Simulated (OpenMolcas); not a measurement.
**CsNa (NaCs) at PBE/def2-TZVP (Cholesky decomposition, core potential)**

What is the energy change on altering one bond length of CsNa (NaCs) at PBE/def2-TZVP (Cholesky decomposition, core potential)? 

Program for the calculation: OpenMolcas 26.06.

### 1 The structure to begin with

The species is CsNa (2 atoms), meant as a singlet with charge 0. SMILES: `[Na][Cs]`. The shape comes from GFN2-xTB, which is rough for such elements, and wasn't checked as a minimum.

Bond lengths: Na1–Cs2 3.386 Å.

### 2 A single-point energy at PBE/def2-TZVP (Cholesky decomposition, core potential)

The input, job.inp:

```
&GATEWAY
BasLib = $CurrDir
Coord
2
bohr
Na     0.00000000     0.00000000     0.00000000
Cs     0.00000000     0.00000000     6.39921737
Basis = def2-TZVP
Group = NoSym
&SEWARD
Low
&SCF
KSDFT = PBE
PrOrbitals = 0
```

The basis set def2-TZVP is read from a file made from the Basis Set Exchange's data (not shown).

Started as:

```bash
export MOLCAS_MEM=1860
pymolcas job.inp > job.log
```

What it wrote:

```text
--- Start Module: gateway ---
[...]
--- Stop Module: gateway /rc=_RC_ALL_IS_WELL_ ---
--- Start Module: seward ---
[...]
      Basis functions           61
--- Stop Module: seward /rc=_RC_ALL_IS_WELL_ ---
--- Start Module: scf ---
[...]
       Convergence after  11 Iterations
[...]
::    Total KS-DFT energy                            -182.3277204572
[...]
      Total spin, S                                     0.0000000000
[...]
      Total electronic charge=   20.000000
      Total            charge=   -0.000000
[...]
      Dipole Moment (debye):
      Origin of the operator (angstrom)=    0.0000    0.0000    2.8869
                   X= -1.1055E-14               Y=  4.4883E-15               Z=  3.6540E+00           Total=  3.6540E+00
      Quadrupole Moment (debye*angstrom):
[...]
--- Stop Module: scf /rc=_RC_ALL_IS_WELL_ ---
[...]
```

Wall time 3 s (1 thread of Arm Neoverse V1, shared host); peak memory 0.094 GiB.

### 3 The distorted shape at the same level

The input, job.input:

```
* CsNa Kohn-Sham DFT

&gateway
 baslib
 $CurrDir
 coord
 2
 bohr
 Na     0.00000000     0.00000000    -9.59882606
 Cs     0.00000000     0.00000000     6.39921737
 basis
 def2-TZVP
 group
 NoSym

&seward
 low

&scf
 ksdft
 PBE
 prorbitals
 0
```

The basis set def2-TZVP is read from a file made from the Basis Set Exchange's data (not shown).

Started as:

```bash
export MOLCAS_MEM=1860
pymolcas job.input > job.log
```

What it wrote:

```text
--- Start Module: gateway ---
[...]
--- Stop Module: gateway /rc=_RC_ALL_IS_WELL_ ---
--- Start Module: seward ---
[...]
      Basis functions           61
--- Stop Module: seward /rc=_RC_ALL_IS_WELL_ ---
--- Start Module: scf ---
[...]
       Convergence after  43 Iterations
[...]
::    Total KS-DFT energy                            -182.2947310195
[...]
      Total spin, S                                     0.0000000000
[...]
      Total electronic charge=   20.000000
      Total            charge=   -0.000000
[...]
      Dipole Moment (debye):
      Origin of the operator (angstrom)=    0.0000    0.0000    2.1379
                   X=  2.6906E-15               Y= -1.1978E-15               Z= -7.4358E+00           Total=  7.4358E+00
      Quadrupole Moment (debye*angstrom):
[...]
--- Stop Module: scf /rc=_RC_ALL_IS_WELL_ ---
[...]
```

Run time: 6 s. Hardware: 1 thread of Arm Neoverse V1, shared host; peak memory 0.094 GiB.

### 4 What came out

At PBE/def2-TZVP (Cholesky decomposition, core potential):

| quantity | value |
| --- | --- |
| first shape: total energy | -182.32772 Eh |
| first shape: dipole moment | 3.65 D |
| first shape: HOMO energy | -2.68 eV |
| first shape: LUMO energy | -1.51 eV |
| first shape: HOMO–LUMO gap | 1.17 eV |
| distorted shape: total energy | -182.29473 Eh |
| distorted shape: dipole moment | 7.44 D |
| distorted shape: HOMO energy | -2.38 eV |
| distorted shape: LUMO energy | -2.31 eV |
| distorted shape: HOMO–LUMO gap | 0.07 eV |
| energy change with the Na1–Cs2 bond stretched from 3.386 to 8.466 Å | 0.898 eV |

**Reading.** One bond (distorted shape) is far stretched, which a spin-restricted single reference describes badly; a broken-symmetry solution may lie lower. With the Na1–Cs2 bond stretched from 3.386 to 8.466 Å the energy rises by 0.90 eV (20.7 kcal/mol). The first shape isn't relaxed at this level, so the change isn't measured from a minimum. A restricted reference can't describe the breaking bond well at this length.
